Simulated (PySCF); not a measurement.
**SeF2 (SMILES F[Se]F): CCSD/pcseg-1**

Aim: the vertical ionisation energy of SeF2 at CCSD/pcseg-1, from 2 runs. 

Program for the calculation: PySCF 2.14.0.

3 further runs of the same task are left out: 3 set aside as unsound or not needed.

**1. The structure to begin with**

SeF2 has 3 atoms, charge 0, and is taken as a singlet. As SMILES, `F[Se]F`. The shape comes from GFN2-xTB, which is rough for such elements, and wasn't checked as a minimum.

Bond lengths: Se1–F2 1.794 Å, Se1–F3 1.792 Å. Angles: F2–Se1–F3 94.7°.

**2. Energy and forces at CCSD/pcseg-1**

File run.py:

```python
# SeF2
from pyscf import gto, cc

molecule = gto.M(
    atom='''
Se
F 1 1.793849
F 1 1.792136 2 94.73937
''',
    basis='pcseg-1',
    verbose=4,
    charge=0,
    max_memory=1860,
)

calc0 = molecule.RHF()
calc0.kernel()

mycc = cc.CCSD(calc0, frozen=11)
mycc.kernel()
energy = mycc.e_tot
print('Final energy', energy)
grad = mycc.nuc_grad_method().kernel()
```

Run with:

```
OMP_NUM_THREADS=1 python run.py
```

Standard output:

```text
PySCF version 2.14.0

[INPUT] num. atoms = 3
[INPUT] num. electrons = 52
[INPUT] charge = 0
[INPUT] spin (= nelec alpha-beta = 2S) = 0
[INPUT] symmetry False subgroup None
[INPUT] Mole.unit = angstrom
[INPUT] Symbol           X                Y                Z      unit          X                Y                Z       unit  Magmom
[INPUT]  1 Se     0.000000000000   0.000000000000   0.000000000000 AA    0.000000000000   0.000000000000   0.000000000000 Bohr   0.0
[INPUT]  2 F      1.793849000000   0.000000000000   0.000000000000 AA    3.389883318825   0.000000000000   0.000000000000 Bohr   0.0
[INPUT]  3 F     -0.148072216867   0.000000000000   1.786008415738 AA   -0.279815936536   0.000000000000   3.375066761914 Bohr   0.0

nuclear repulsion = 196.86975062318
number of shells = 9
number of NR pGTOs = 132
number of NR cGTOs = 55
basis = pcseg-1
ecp = {}

******** <class 'pyscf.scf.hf.RHF'> ********
method = RHF
initial guess = minao
damping factor = 0
level_shift factor = 0
DIIS = <class 'pyscf.scf.diis.CDIIS'>
diis_start_cycle = 1
diis_space = 8
diis_damp = 0
SCF conv_tol = 1e-09
SCF conv_tol_grad = None
SCF max_cycles = 50
direct_scf = True
direct_scf_tol = 1e-13
Set gradient conv threshold to 3.16228e-05
Initial guess from minao.
init E= -2597.19210074079
  HOMO = -0.234142230026976  LUMO = -0.0826758086418216  gap/eV = 4.12161
cycle= 1 E= -2598.20567342089  delta_E= -1.01  |g|= 0.569  |ddm|= 2.11
  HOMO = -0.438871248755574  LUMO = -0.0154859694627838  gap/eV = 11.52090
cycle= 2 E= -2598.25029688965  delta_E= -0.0446  |g|= 0.395  |ddm|= 0.764
  HOMO = -0.412081335839305  LUMO = 0.015884986363214  gap/eV = 11.64556
cycle= 3 E= -2598.27649405758  delta_E= -0.0262  |g|= 0.0455  |ddm|= 0.259
  HOMO = -0.402303107269773  LUMO = 0.0309307298767871  gap/eV = 11.78889
cycle= 4 E= -2598.27713821639  delta_E= -0.000644  |g|= 0.0129  |ddm|= 0.0557
  HOMO = -0.403775127095949  LUMO = 0.0310926522473136  gap/eV = 11.83336
cycle= 5 E= -2598.27724598647  delta_E= -0.000108  |g|= 0.00397  |ddm|= 0.0249
  HOMO = -0.403425831072989  LUMO = 0.0312830326951063  gap/eV = 11.82903
cycle= 6 E= -2598.2772611879  delta_E= -1.52e-05  |g|= 0.00114  |ddm|= 0.0114
  HOMO = -0.403245667350427  LUMO = 0.0314027929950651  gap/eV = 11.82739
cycle= 7 E= -2598.27726220548  delta_E= -1.02e-06  |g|= 0.000178  |ddm|= 0.00318
  HOMO = -0.403213766601921  LUMO = 0.0314163302498347  gap/eV = 11.82689
cycle= 8 E= -2598.27726221819  delta_E= -1.27e-08  |g|= 8.98e-05  |ddm|= 0.000284
  HOMO = -0.403209301536374  LUMO = 0.0314166932059905  gap/eV = 11.82678
cycle= 9 E= -2598.27726222013  delta_E= -1.95e-09  |g|= 1.75e-05  |ddm|= 7.68e-05
  HOMO = -0.403210075331641  LUMO = 0.0314152758034982  gap/eV = 11.82676
cycle= 10 E= -2598.27726222033  delta_E= -1.98e-10  |g|= 5.45e-06  |ddm|= 3.19e-05
  HOMO = -0.403210412845471  LUMO = 0.0314148966181866  gap/eV = 11.82676
Extra cycle  E= -2598.27726222034  delta_E= -1.27e-11  |g|= 2.9e-06  |ddm|= 7.87e-06
converged SCF energy = -2598.27726222034

******** <class 'pyscf.cc.ccsd.CCSD'> ********
CC2 = 0
CCSD nocc = 15, nmo = 44
frozen orbitals 11
max_cycle = 50
direct = 0
conv_tol = 1e-07
conv_tol_normt = 1e-05
diis_space = 6
diis_start_cycle = 0
diis_start_energy_diff = 1e+09
Init t2, MP2 energy = -2598.7798670521  E_corr(MP2) -0.502604831753289
Init E_corr(CCSD) = -0.502604831757343
cycle = 1  E_corr(CCSD) = -0.490321084619108  dE = 0.0122837471  norm(t1,t2) = 0.0742125
cycle = 2  E_corr(CCSD) = -0.50728457859119  dE = -0.016963494  norm(t1,t2) = 0.0283153
cycle = 3  E_corr(CCSD) = -0.50611949121102  dE = 0.00116508738  norm(t1,t2) = 0.0175678
cycle = 4  E_corr(CCSD) = -0.508216926278642  dE = -0.00209743507  norm(t1,t2) = 0.00591677
cycle = 5  E_corr(CCSD) = -0.508379466688016  dE = -0.000162540409  norm(t1,t2) = 0.00186214
cycle = 6  E_corr(CCSD) = -0.50825584659615  dE = 0.000123620092  norm(t1,t2) = 0.000809117
cycle = 7  E_corr(CCSD) = -0.508227165346504  dE = 2.86812496e-05  norm(t1,t2) = 0.000276417
cycle = 8  E_corr(CCSD) = -0.508241202883778  dE = -1.40375373e-05  norm(t1,t2) = 0.000114177
cycle = 9  E_corr(CCSD) = -0.508243723846273  dE = -2.52096249e-06  norm(t1,t2) = 5.05384e-05
cycle = 10  E_corr(CCSD) = -0.508242909020263  dE = 8.1482601e-07  norm(t1,t2) = 1.38195e-05
cycle = 11  E_corr(CCSD) = -0.508243067712513  dE = -1.5869225e-07  norm(t1,t2) = 5.48436e-06
cycle = 12  E_corr(CCSD) = -0.508242699612386  dE = 3.68100127e-07  norm(t1,t2) = 2.17206e-06
cycle = 13  E_corr(CCSD) = -0.508242634785083  dE = 6.48273031e-08  norm(t1,t2) = 1.01514e-06
CCSD converged
E(CCSD) = -2598.785504855129  E_corr = -0.5082426347850832
Final energy -2598.7855048551287
cycle = 1  norm(lambda1,lambda2) = 0.0321859
cycle = 2  norm(lambda1,lambda2) = 0.00763015
cycle = 3  norm(lambda1,lambda2) = 0.00527665
cycle = 4  norm(lambda1,lambda2) = 0.00202487
cycle = 5  norm(lambda1,lambda2) = 0.000638998
cycle = 6  norm(lambda1,lambda2) = 0.00023475
cycle = 7  norm(lambda1,lambda2) = 0.000113672
cycle = 8  norm(lambda1,lambda2) = 4.07391e-05
cycle = 9  norm(lambda1,lambda2) = 1.88478e-05
cycle = 10  norm(lambda1,lambda2) = 4.32485e-06
--------------- CCSD gradients ---------------
         x                y                z
0 Se    -0.0071066837    -0.0000000000    -0.0068619775
1 F     0.0054574393    -0.0000000000     0.0020400605
2 F     0.0016492444     0.0000000000     0.0048219170
----------------------------------------------
```

It took 9.9 s on 1 thread of Arm Neoverse V1, shared host; peak memory 0.29 GiB.

**3. The doublet cation at the same level**

File run.py:

```python
from pyscf import gto, scf, cc

system = gto.M(
    atom='''
Se
F 1 1.793849
F 1 1.792136 2 94.73937
''',
    spin=1,
    verbose=4,
    max_memory=1860,
    basis='pcseg-1',
    charge=1,
)

mf = scf.UHF(system)
mf.kernel()
if not mf.converged:
    mf = mf.newton().run(mf.mo_coeff, mf.mo_occ)

mycc = cc.CCSD(mf, frozen=11)
mycc.kernel()
energy = mycc.e_tot
print('Final energy', energy)
grad = mycc.nuc_grad_method().kernel()
```

Run with:

```
OMP_NUM_THREADS=1 python run.py
```

Standard output:

```text
PySCF version 2.14.0

[INPUT] num. atoms = 3
[INPUT] num. electrons = 51
[INPUT] charge = 1
[INPUT] spin (= nelec alpha-beta = 2S) = 1
[INPUT] symmetry False subgroup None
[INPUT] Mole.unit = angstrom
[INPUT] Symbol           X                Y                Z      unit          X                Y                Z       unit  Magmom
[INPUT]  1 Se     0.000000000000   0.000000000000   0.000000000000 AA    0.000000000000   0.000000000000   0.000000000000 Bohr   0.0
[INPUT]  2 F      1.793849000000   0.000000000000   0.000000000000 AA    3.389883318825   0.000000000000   0.000000000000 Bohr   0.0
[INPUT]  3 F     -0.148072216867   0.000000000000   1.786008415738 AA   -0.279815936536   0.000000000000   3.375066761914 Bohr   0.0

nuclear repulsion = 196.86975062318
number of shells = 9
number of NR pGTOs = 132
number of NR cGTOs = 55
basis = pcseg-1
ecp = {}

******** <class 'pyscf.scf.uhf.UHF'> ********
method = UHF
initial guess = minao
damping factor = 0
level_shift factor = 0
DIIS = <class 'pyscf.scf.diis.CDIIS'>
diis_start_cycle = 1
diis_space = 8
diis_damp = 0
SCF conv_tol = 1e-09
SCF conv_tol_grad = None
SCF max_cycles = 50
direct_scf = True
direct_scf_tol = 1e-13
number electrons alpha = 26  beta = 25
Set gradient conv threshold to 3.16228e-05
init E= -2597.19210074079
[... the frontier-level lines of each cycle are left out ...]

[... 57 lines left out ...]
converged SCF energy = -2597.90696514829  <S^2> = 0.76335555  2S+1 = 2.0133112
[... 12 lines left out ...]
Init t2, MP2 energy = -0.50025486247695
Init E_corr(UCCSD) = -0.50025486254824
cycle = 1  E_corr(UCCSD) = -0.479707805362049  dE = 0.0205470572  norm(t1,t2) = 0.140715
cycle = 2  E_corr(UCCSD) = -0.502928857923487  dE = -0.0232210526  norm(t1,t2) = 0.0549604
cycle = 3  E_corr(UCCSD) = -0.500567140895212  dE = 0.00236171703  norm(t1,t2) = 0.0450908
cycle = 4  E_corr(UCCSD) = -0.50385365487972  dE = -0.00328651398  norm(t1,t2) = 0.0179892
cycle = 5  E_corr(UCCSD) = -0.504348116916024  dE = -0.000494462036  norm(t1,t2) = 0.00667515
cycle = 6  E_corr(UCCSD) = -0.504051221712493  dE = 0.000296895204  norm(t1,t2) = 0.0033647
cycle = 7  E_corr(UCCSD) = -0.503984902693888  dE = 6.63190186e-05  norm(t1,t2) = 0.000935932
cycle = 8  E_corr(UCCSD) = -0.504026717539386  dE = -4.18148455e-05  norm(t1,t2) = 0.000475765
cycle = 9  E_corr(UCCSD) = -0.504044839032484  dE = -1.81214931e-05  norm(t1,t2) = 0.000204912
cycle = 10  E_corr(UCCSD) = -0.504040790816896  dE = 4.04821559e-06  norm(t1,t2) = 7.5374e-05
cycle = 11  E_corr(UCCSD) = -0.504041438809137  dE = -6.4799224e-07  norm(t1,t2) = 3.07762e-05
cycle = 12  E_corr(UCCSD) = -0.5040402861592  dE = 1.15264994e-06  norm(t1,t2) = 1.38492e-05
cycle = 13  E_corr(UCCSD) = -0.504040183541315  dE = 1.02617884e-07  norm(t1,t2) = 4.94496e-06
cycle = 14  E_corr(UCCSD) = -0.504040109821428  dE = 7.37198873e-08  norm(t1,t2) = 2.83831e-06
cycle = 15  E_corr(UCCSD) = -0.504040056832406  dE = 5.29890224e-08  norm(t1,t2) = 9.4467e-07
UCCSD converged
E(UCCSD) = -2598.411005205118  E_corr = -0.5040400568324057
Final energy -2598.4110052051183
cycle = 1  norm(lambda1,lambda2) = 0.0698167
cycle = 2  norm(lambda1,lambda2) = 0.0209085
cycle = 3  norm(lambda1,lambda2) = 0.0155018
cycle = 4  norm(lambda1,lambda2) = 0.00547542
cycle = 5  norm(lambda1,lambda2) = 0.00232634
cycle = 6  norm(lambda1,lambda2) = 0.0011438
cycle = 7  norm(lambda1,lambda2) = 0.000472319
cycle = 8  norm(lambda1,lambda2) = 0.000169087
cycle = 9  norm(lambda1,lambda2) = 6.93115e-05
cycle = 10  norm(lambda1,lambda2) = 2.64211e-05
cycle = 11  norm(lambda1,lambda2) = 1.30115e-05
cycle = 12  norm(lambda1,lambda2) = 7.00853e-06
cycle = 13  norm(lambda1,lambda2) = 3.16195e-06
cycle = 14  norm(lambda1,lambda2) = 1.41346e-06
cycle = 15  norm(lambda1,lambda2) = 6.23327e-07
--------------- UCCSD gradients ---------------
         x                y                z
0 Se    -0.0417412728     0.0000000000    -0.0446106435
1 F     0.0418501979    -0.0000000000     0.0033014180
2 F    -0.0001089252    -0.0000000000     0.0413092254
----------------------------------------------
```

It took 27 s on 1 thread of Arm Neoverse V1, shared host; peak memory 0.36 GiB.

**4. Outcome**

Level: CCSD/pcseg-1, 11 core orbitals frozen.

| quantity | value |
| --- | --- |
| singlet SeF2: total energy | -2598.78550 Eh |
| singlet SeF2: dipole moment (Hartree–Fock density) | 3.18 D |
| singlet SeF2: HOMO energy (Hartree–Fock orbitals) | -10.97 eV |
| singlet SeF2: LUMO energy (Hartree–Fock orbitals) | 0.85 eV |
| singlet SeF2: HOMO–LUMO gap (Hartree–Fock orbitals) | 11.83 eV |
| singlet SeF2: correlation energy (11 core orbitals frozen) | -508.2 mEh |
| singlet SeF2: T1 diagnostic | 0.014 |
| singlet SeF2: largest force on an atom | 0.508 eV/Å |
| doublet cation: total energy | -2598.41101 Eh |
| doublet cation: HOMO energy (Hartree–Fock orbitals) (highest over α and β) | -21.37 eV |
| doublet cation: LUMO energy (Hartree–Fock orbitals) (lowest over α and β) | -9.19 eV |
| doublet cation: correlation energy (11 core orbitals frozen) | -504.0 mEh |
| doublet cation: ⟨S²⟩ of the reference determinant | 0.763 |
| doublet cation: T1 diagnostic | 0.023 |
| doublet cation: largest force on an atom | 3.142 eV/Å |
| vertical ionisation energy (to the doublet cation) | 10.191 eV |

The vertical ionisation energy comes to 10.19 eV (983 kJ/mol). The largest force (singlet SeF2) is 0.51 eV/Å: the shape isn't a stationary point for this species at this level.
